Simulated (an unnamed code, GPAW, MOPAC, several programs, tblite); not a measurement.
# What each method gives for PbOS (Janus 1T monolayer)

PbOS as a Janus 1T monolayer, relaxed with r2SCAN in the unnamed code, was computed with several methods. The sheet's in-plane cell has a = 3.601 Å, b = 3.601 Å (γ = 120.0°), and its outermost atoms lie 2.53 Å apart along the normal. Around Pb lie 3 O at 2.28 Å and 3 S at 2.61 Å; around O lie 3 Pb at 2.28 Å; around S lie 3 Pb at 2.61 Å. Note: simulated data, non-magnetic, for a generated structure that need not be the stable one.

```cif
data_structure
_symmetry_space_group_name_H-M 'P 1'
_symmetry_Int_Tables_number 1
_cell_length_a 3.6009
_cell_length_b 3.6009
_cell_length_c 29.3659
_cell_angle_alpha 90.000
_cell_angle_beta 90.000
_cell_angle_gamma 120.000
_cell_volume 329.75
loop_
_atom_site_label
_atom_site_type_symbol
_atom_site_fract_x
_atom_site_fract_y
_atom_site_fract_z
_atom_site_occupancy
Pb1 Pb 0.00000 0.00000 0.31370 1
O1 O 0.33333 0.66667 0.34595 1
S1 S 0.66667 0.33333 0.25979 1
```
The sheet repeats along a and b alone.

Gaps and times are for a single point on this cell. Times are rough, from shared hosts (Arm Neoverse V1), and each method has its own mesh and cell size. PM6 (MOPAC), PM7 (MOPAC), GFN1-xTB (tblite), GFN2-xTB (tblite) treat a cluster of cells at its zone centre, which samples few k points: where these miss a band edge, the gap comes out too large for that reason alone. Gaps from k meshes are read at a limited set of points (mesh, symmetry points, PBE's band edges), so each method's own least gap may be somewhat smaller. xTB and the PM methods were fitted mostly to molecules, and can miss a solid's gap by electronvolts. Minimal bases can be far off for gaps. GLLB-SC's gap includes the derivative discontinuity. d marks a direct gap, i an indirect one (no mark: not told apart), a dash a value that wasn't computed or didn't pass its checks.

```csv
method,kind,gap (eV),atoms computed,processor time
PM7 (MOPAC),semi-empirical,5.42,27,
PM6 (MOPAC),semi-empirical,4.50,27,
GFN1-xTB (tblite),tight binding,0.91,27,
GFN2-xTB (tblite),tight binding,0.16,27,
light PBE (260 eV and a coarse mesh),light plane-wave,0.21 d,3,4.8 s
PBE/single zeta (GPAW),small basis,0.28 d,3,
PBE,semilocal,0.24 d,3,18 s
r2SCAN,semilocal,0.44 d,3,44 s
GLLB-SC (GPAW),model potential,0.90,3,
```

Against r2SCAN (0.44 eV) and with closed or daggered gaps left aside, the nearest gap at the points sampled is that of PBE/single zeta (GPAW) (-0.16 eV) and the farthest that of PM7 (MOPAC) (+4.98 eV). r2SCAN is only a yardstick of convenience: semilocal gaps usually lie below measured ones, which GLLB-SC and hybrids aim to mend.

Spin-orbit coupling is left out; in compounds of Pb, Bi, Tl or Hg it can lower a gap by up to about 1 eV, split its edges or invert the bands.
